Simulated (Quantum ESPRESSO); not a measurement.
# AlO (Pm-3m) in Quantum ESPRESSO: further runs

The runs below take AlO through Wannier functions, with PBEsol.

Program: Quantum ESPRESSO 7.5. These are calculated values, not measurements. Logs are shortened: lines on timing, memory, paths and dates and some standing lists are left out, and cuts for length are marked.

### Step 1. Starting point

It takes space group Pm-3m (No. 221, cubic). The conventional cell has a = 2.769 Å, b = 2.769 Å, c = 2.769 Å, α = 90.00°, β = 90.00°, γ = 90.00°. Al (site symmetry m-3m) has 8 O at 2.40 Å as nearest neighbours. O (site symmetry m-3m) is surrounded by 8 Al at 2.40 Å.

The cell was built by a generator and needn't be a form met in nature.

### Step 2. Wannier functions, PBEsol

pw.in

```
&CONTROL
  calculation = 'scf'
  prefix = 'pwscf'
  outdir = './tmp'
  pseudo_dir = './pseudo'
  tprnfor = .true.
  tstress = .true.
  disk_io = 'low'
/
&SYSTEM
  ibrav = 0
  nat = 2
  ntyp = 2
  ecutwfc = 45
  ecutrho = 360
  nbnd = 10
  occupations = 'smearing'
  smearing = 'fd'
  degauss = 0.00367493
/
&ELECTRONS
  conv_thr = 4d-10
  electron_maxstep = 120
  mixing_beta = 0.5
/
ATOMIC_SPECIES
Al    26.9815 al_pbesol_v1.uspp.F.UPF
O     15.9990 o_pbesol_v1.2.uspp.F.UPF
CELL_PARAMETERS angstrom
   2.7691900000    0.0000000000    0.0000000000
   0.0000000000    2.7691900000    0.0000000000
   0.0000000000    0.0000000000    2.7691900000
ATOMIC_POSITIONS angstrom
Al     1.3845950000    1.3845950000    1.3845950000
O      0.0000000000    0.0000000000    0.0000000000
K_POINTS automatic
8 8 8 0 0 0
```

nscf.in

```
&CONTROL
  calculation = 'nscf'
  prefix = 'pwscf'
  outdir = './tmp'
  pseudo_dir = './pseudo'
  disk_io = 'low'
/
&SYSTEM
  ibrav = 0
  nat = 2
  ntyp = 2
  ecutwfc = 45
  ecutrho = 360
  nbnd = 16
  occupations = 'smearing'
  smearing = 'fd'
  degauss = 0.00367493
  nosym = .true.
  noinv = .true.
/
&ELECTRONS
  conv_thr = 1d-09
  electron_maxstep = 120
  mixing_beta = 0.5
  diago_full_acc = .true.
  startingwfc = 'random'
/
ATOMIC_SPECIES
Al    26.9815 al_pbesol_v1.uspp.F.UPF
O     15.9990 o_pbesol_v1.2.uspp.F.UPF
CELL_PARAMETERS angstrom
   2.7691900000    0.0000000000    0.0000000000
   0.0000000000    2.7691900000    0.0000000000
   0.0000000000    0.0000000000    2.7691900000
ATOMIC_POSITIONS angstrom
Al     1.3845950000    1.3845950000    1.3845950000
O      0.0000000000    0.0000000000    0.0000000000
K_POINTS crystal
216
  0.00000000   0.00000000   0.00000000 4.62962963e-03
  0.00000000   0.00000000   0.16666667 4.62962963e-03
  0.00000000   0.00000000   0.33333333 4.62962963e-03
  0.00000000   0.00000000   0.50000000 4.62962963e-03
  0.00000000   0.00000000   0.66666667 4.62962963e-03
  0.00000000   0.00000000   0.83333333 4.62962963e-03
[... 208 lines left out ...]
  0.83333333   0.83333333   0.66666667 4.62962963e-03
  0.83333333   0.83333333   0.83333333 4.62962963e-03
```

pw2wan.in

```
&INPUTPP
  prefix = 'pwscf'
  outdir = './tmp'
  seedname = 'w'
  write_mmn = .true.
  write_amn = .true.
/
```

bands.in

```
&CONTROL
  calculation = 'bands'
  prefix = 'pwscf'
  outdir = './tmp'
  pseudo_dir = './pseudo'
  disk_io = 'low'
/
&SYSTEM
  ibrav = 0
  nat = 2
  ntyp = 2
  ecutwfc = 45
  ecutrho = 360
  nbnd = 16
  occupations = 'smearing'
  smearing = 'fd'
  degauss = 0.00367493
/
&ELECTRONS
  conv_thr = 1d-08
  electron_maxstep = 120
  mixing_beta = 0.5
  diago_full_acc = .true.
  startingwfc = 'random'
/
ATOMIC_SPECIES
Al    26.9815 al_pbesol_v1.uspp.F.UPF
O     15.9990 o_pbesol_v1.2.uspp.F.UPF
CELL_PARAMETERS angstrom
   2.7691900000    0.0000000000    0.0000000000
   0.0000000000    2.7691900000    0.0000000000
   0.0000000000    0.0000000000    2.7691900000
ATOMIC_POSITIONS angstrom
Al     1.3845950000    1.3845950000    1.3845950000
O      0.0000000000    0.0000000000    0.0000000000
K_POINTS crystal
71
  0.00000000   0.00000000   0.00000000 1
  0.00000000   0.05555600   0.00000000 1
  0.00000000   0.11111100   0.00000000 1
  0.00000000   0.16666700   0.00000000 1
  0.00000000   0.22222200   0.00000000 1
  0.00000000   0.27777800   0.00000000 1
[... 63 lines left out ...]
  0.50000000   0.50000000   0.44444400 1
  0.50000000   0.50000000   0.50000000 1
```

w.win

```
num_wann = 8
num_bands = 16
guiding_centres = true
dis_froz_max = 12.17
dis_num_iter = 600
dis_mix_ratio = 0.5
dis_conv_tol = 1.0d-9
num_iter = 1200
search_shells = 100
kmesh_tol = 1.0d-4
conv_tol = 1.0d-8
conv_window = 4
num_print_cycles = 200
fermi_energy = 10.1745
bands_plot = true
write_hr = true
mp_grid = 6 6 6
begin projections
Al: s;p
O: s;p
end projections
begin unit_cell_cart
ang
  2.7691900000   0.0000000000   0.0000000000
  0.0000000000   2.7691900000   0.0000000000
  0.0000000000   0.0000000000   2.7691900000
end unit_cell_cart
begin atoms_frac
Al   0.5000000000   0.5000000000   0.5000000000
O    0.0000000000   0.0000000000   0.0000000000
end atoms_frac
begin kpoint_path
G   0.0000000000   0.0000000000   0.0000000000  X   0.0000000000   0.5000000000   0.0000000000
X   0.0000000000   0.5000000000   0.0000000000  M   0.5000000000   0.5000000000   0.0000000000
M   0.5000000000   0.5000000000   0.0000000000  G   0.0000000000   0.0000000000   0.0000000000
G   0.0000000000   0.0000000000   0.0000000000  R   0.5000000000   0.5000000000   0.5000000000
R   0.5000000000   0.5000000000   0.5000000000  X   0.0000000000   0.5000000000   0.0000000000
M   0.5000000000   0.5000000000   0.0000000000  R   0.5000000000   0.5000000000   0.5000000000
end kpoint_path
bands_num_points = 9
begin kpoints
  0.00000000   0.00000000   0.00000000
  0.00000000   0.00000000   0.16666667
  0.00000000   0.00000000   0.33333333
  0.00000000   0.00000000   0.50000000
  0.00000000   0.00000000   0.66666667
  0.00000000   0.00000000   0.83333333
[... 208 lines left out ...]
  0.83333333   0.83333333   0.66666667
  0.83333333   0.83333333   0.83333333
end kpoints
```

Potentials or basis: GBRV 1.5 PBEsol.

Launch:

```bash
OMP_NUM_THREADS=1 pw.x -in pw.in > pw.out
OMP_NUM_THREADS=1 pw.x -in nscf.in > nscf.out
wannier90.x -pp w
OMP_NUM_THREADS=1 pw2wannier90.x -in pw2wan.in > pw2wan.out
wannier90.x w
OMP_NUM_THREADS=1 pw.x -in bands.in > bands.out
```

pw.out:

```text
This program is part of the open-source Quantum ESPRESSO suite
     for quantum simulation of materials; please cite
[... 9 lines left out ...]
     --------------------
     sticks:   dense  smooth     PW     G-vecs:    dense   smooth      PW
     Sum         777     385    137                16519     5743    1141

     Using Slab Decomposition

     bravais-lattice index     =            0
     lattice parameter (alat)  =       5.2330  a.u.
     unit-cell volume          =     143.3029 (a.u.)^3
     number of atoms/cell      =            2
     number of atomic types    =            2
     number of electrons       =         9.00
     number of Kohn-Sham states=           10
     kinetic-energy cutoff     =      45.0000  Ry
     charge density cutoff     =     360.0000  Ry
     scf convergence threshold =      4.0E-10
     mixing beta               =       0.5000
     number of iterations used =            8  plain     mixing
     Exchange-correlation= SLA  PW   PSX  PSC
                           (   1   4  10   8   0   0   0)

     celldm(1)=   5.233011  celldm(2)=   0.000000  celldm(3)=   0.000000
     celldm(4)=   0.000000  celldm(5)=   0.000000  celldm(6)=   0.000000

     crystal axes: (cart. coord. in units of alat)
               a(1) = (   1.000000   0.000000   0.000000 )
               a(2) = (   0.000000   1.000000   0.000000 )
               a(3) = (   0.000000   0.000000   1.000000 )

     reciprocal axes: (cart. coord. in units 2 pi/alat)
               b(1) = (  1.000000  0.000000  0.000000 )
               b(2) = (  0.000000  1.000000  0.000000 )
               b(3) = (  0.000000  0.000000  1.000000 )

     PseudoPot. # 1 for Al read from file:
     al_pbesol_v1.uspp.F.UPF
     Pseudo is Ultrasoft + core correction, Zval =  3.0
     Generated by new atomic code, or converted to UPF format
     Using radial grid of  893 points,  3 beta functions with:
                l(1) =   0
                l(2) =   1
                l(3) =   2
     Q(r) pseudized with  8 coefficients,  rinner =    0.900   0.900   0.900
                                                       0.900   0.900

     PseudoPot. # 2 for O  read from file:
     o_pbesol_v1.2.uspp.F.UPF
     Pseudo is Ultrasoft + core correction, Zval =  6.0
     Generated by new atomic code, or converted to UPF format
     Using radial grid of  737 points,  5 beta functions with:
                l(1) =   0
                l(2) =   0
                l(3) =   1
                l(4) =   1
                l(5) =   2
     Q(r) pseudized with  8 coefficients,  rinner =    0.900   0.900   0.900
                                                       0.900   0.900

     atomic species   valence    mass     pseudopotential
     Al                3.00    26.98150     Al( 1.00)
     O                 6.00    15.99900     O ( 1.00)

     48 Sym. Ops., with inversion, found

   Cartesian axes

     site n.     atom                  positions (alat units)
         1        Al     tau(   1) = (   0.5000000   0.5000000   0.5000000  )
         2        O      tau(   2) = (   0.0000000   0.0000000   0.0000000  )

     number of k points=    35  Fermi-Dirac smearing, width (Ry)=  0.0037
                       cart. coord. in units 2pi/alat
        k(    1) = (   0.0000000   0.0000000   0.0000000), wk =   0.0039062
        k(    2) = (   0.0000000   0.0000000   0.1250000), wk =   0.0234375
        k(    3) = (   0.0000000   0.0000000   0.2500000), wk =   0.0234375
        k(    4) = (   0.0000000   0.0000000   0.3750000), wk =   0.0234375
        k(    5) = (   0.0000000   0.0000000  -0.5000000), wk =   0.0117188
        k(    6) = (   0.0000000   0.1250000   0.1250000), wk =   0.0468750
[... 27 lines left out ...]
        k(   34) = (   0.3750000  -0.5000000  -0.5000000), wk =   0.0234375
        k(   35) = (  -0.5000000  -0.5000000  -0.5000000), wk =   0.0039062

     Dense  grid:    16519 G-vectors     FFT dimensions: (  32,  32,  32)

     Smooth grid:     5743 G-vectors     FFT dimensions: (  24,  24,  24)

     Initial potential from superposition of free atoms

     starting charge       8.9976, renormalised to       9.0000
     Starting wfcs are    8 randomized atomic wfcs +    2 random wfcs

     Self-consistent Calculation

     iteration #  1     ecut=    45.00 Ry     beta= 0.50
     Davidson diagonalization with overlap
     ethr =  1.00E-02,  avg # of iterations =  4.5

     total energy              =     -38.74446958 Ry
     estimated scf accuracy    <       0.28742133 Ry

     iteration #  2     ecut=    45.00 Ry     beta= 0.50
     Davidson diagonalization with overlap
     ethr =  3.19E-03,  avg # of iterations =  1.9
[... 43 lines left out ...]
     total energy              =     -38.85536749 Ry
     estimated scf accuracy    <          9.8E-10 Ry

     iteration #  9     ecut=    45.00 Ry     beta= 0.50
     Davidson diagonalization with overlap
     ethr =  1.09E-11,  avg # of iterations =  1.8

     End of self-consistent calculation

          k = 0.0000 0.0000 0.0000 (   739 PWs)   bands (ev):

   -10.9439   5.2334   5.7227   5.7227   5.7227  15.7779  15.7779  21.0968
    21.0968  21.0968

          k = 0.0000 0.0000 0.1250 (   735 PWs)   bands (ev):

   -10.8095   3.6758   5.8006   5.8006   6.9570  15.5472  16.0511  20.9368
    20.9368  21.8298
[... 53 lines left out ...]
    -9.3593   1.7725   2.5298   6.6292   9.3057  13.6121  15.2156  19.9690
    21.4640  24.1495

          k = 0.0000 0.3750-0.5000 (   728 PWs)   bands (ev):

    -9.2205   1.6372   2.5938   6.7075   8.5938  14.2039  15.1336  19.2116
    21.8512  23.9777

          k = 0.0000-0.5000-0.5000 (   720 PWs)   bands (ev):

    -9.0925   2.1308   2.1308   6.7833   7.7198  15.1177  15.1177  18.1448
    23.4448  23.5815

          k = 0.1250 0.1250 0.1250 (   730 PWs)   bands (ev):

   -10.5510   3.1171   5.1181   5.1181   8.6294  15.7088  15.7088  19.3078
    22.8088  22.8088

          k = 0.1250 0.1250 0.2500 (   729 PWs)   bands (ev):
[... 31 lines left out ...]
    -9.2686   1.9572   2.7028   6.0101   9.5119  13.5376  14.6456  19.5166
    20.9869  23.6593

          k = 0.1250 0.3750-0.5000 (   732 PWs)   bands (ev):

    -9.1339   1.8332   2.7579   6.1293   8.8356  14.0054  14.3754  19.5831
    20.7503  23.4278

          k = 0.1250-0.5000-0.5000 (   728 PWs)   bands (ev):

    -9.0093   2.3103   2.3103   6.2400   7.9958  14.4494  14.4494  18.8875
    21.2565  23.3196

          k = 0.2500 0.2500 0.2500 (   738 PWs)   bands (ev):

    -9.6290   2.2899   4.1781   4.1781  10.7350  14.2927  14.2927  17.6894
    23.3028  23.3028

          k = 0.2500 0.2500 0.3750 (   729 PWs)   bands (ev):
[... 11 lines left out ...]
    -9.0374   2.4541   3.1715   4.7539  10.0468  12.7550  13.2793  18.4720
    21.3992  23.0346

          k = 0.2500 0.3750-0.5000 (   730 PWs)   bands (ev):

    -8.9137   2.3716   3.1943   4.9370   9.5068  12.6823  13.1071  18.7336
    20.6999  22.8061

          k = 0.2500-0.5000-0.5000 (   732 PWs)   bands (ev):

    -8.7983   2.7989   2.7989   5.0949   8.7941  12.9151  12.9151  18.3060
    20.5484  22.9813

          k = 0.3750 0.3750 0.3750 (   723 PWs)   bands (ev):

    -8.7864   3.0092   3.7447   3.7447  10.4140  11.8964  11.8964  17.3585
    21.8731  22.7332

          k = 0.3750 0.3750-0.5000 (   718 PWs)   bands (ev):

    -8.6756   3.0515   3.6038   4.0300  10.2012  11.2994  11.9441  16.7431
    21.8286  22.6540

          k = 0.3750-0.5000-0.5000 (   704 PWs)   bands (ev):

    -8.5708   3.4039   3.4039   4.0957   9.9666  11.4127  11.4127  15.7752
    22.1265  22.8194

          k =-0.5000-0.5000-0.5000 (   720 PWs)   bands (ev):

    -8.4709   3.7093   3.7093   3.7093  10.7693  10.7693  10.7693  14.5127
    22.7773  22.7773

     the Fermi energy is    10.1745 ev

!    total energy              =     -38.85536749 Ry
     estimated scf accuracy    <          1.8E-10 Ry
     smearing contrib. (-TS)   =      -0.00055957 Ry
     internal energy E=F+TS    =     -38.85480792 Ry

     The total energy is F=E-TS. E is the sum of the following terms:
     one-electron contribution =      -7.35422128 Ry
     hartree contribution      =       9.79879173 Ry
     xc contribution           =     -11.38388787 Ry
     ewald contribution        =     -29.91549050 Ry

     convergence has been achieved in   9 iterations

     Forces acting on atoms (cartesian axes, Ry/au):

     atom    1 type  1   force =     0.00000000    0.00000000    0.00000000
     atom    2 type  2   force =     0.00000000    0.00000000    0.00000000

     Total force =     0.000000     Total SCF correction =     0.000000

     Computing stress (Cartesian axis) and pressure

          total   stress  (Ry/bohr**3)                   (kbar)     P=      -43.25
  -0.00029398   0.00000000   0.00000000          -43.25        0.00        0.00
   0.00000000  -0.00029398   0.00000000            0.00      -43.25        0.00
   0.00000000   0.00000000  -0.00029398            0.00        0.00      -43.25

=------------------------------------------------------------------------------=
   JOB DONE.
=------------------------------------------------------------------------------=
```

Wall time 67 s (1 thread of Arm Neoverse V1, shared host); peak memory 0.09 GiB.

Results:

| Quantity | Value |
| --- | --- |
| Free energy | -528.6542 eV |
| Pressure | -4.3 GPa |
| Band gap on the k mesh | none (metal or under the smearing width) |
| Total Wannier spread | 8.75 Å² over 8 functions |
| RMS miss of the Wannier bands | 0.011 eV |

Levels at the corners of the path, in eV from the Fermi level:
```csv
point,band 2,band 3,band 4,band 5,band 6,band 7,band 8,band 9
Γ,-4.94,-4.45,-4.45,-4.45,5.60,5.60,10.92,10.92
X,-10.29,-3.88,-3.88,0.10,2.14,8.64,9.55,9.55
M,-8.04,-8.04,-3.39,-2.45,4.94,4.94,7.97,13.27
Γ,-4.94,-4.45,-4.45,-4.45,5.60,5.60,10.92,10.92
R,-6.47,-6.47,-6.47,0.59,0.59,0.59,4.34,12.60
X,-10.29,-3.88,-3.88,0.10,2.14,8.64,9.55,9.55
M,-8.04,-8.04,-3.39,-2.45,4.94,4.94,7.97,13.27
R,-6.47,-6.47,-6.47,0.59,0.59,0.59,4.34,12.60
```

Wannier functions:
```tsv
function	nearest atom	distance (Å)	spread (Å²)	on-site energy from the reference level (eV)
1	1 Al	0.00	1.50	-2.74
2	1 Al	0.00	1.57	4.95
3	1 Al	0.00	1.57	4.95
4	1 Al	0.00	1.57	4.95
5	2 O	0.00	0.46	-18.89
6	2 O	0.00	0.69	-4.04
7	2 O	0.00	0.69	-4.04
8	2 O	0.00	0.69	-4.04
```

Parts of the spread (Å²): invariant 5.49, diagonal 0.000, off-diagonal 3.26, total 8.75. Against the direct bands the interpolation misses by 11 meV (root mean square) and 62 meV at most, for states up to 1 eV over the reference level.

Caveat: an odd number of electrons without spin polarisation forces a metal; a magnetic or distorted state may lie lower.

(Part 1 of 2 ends here.)
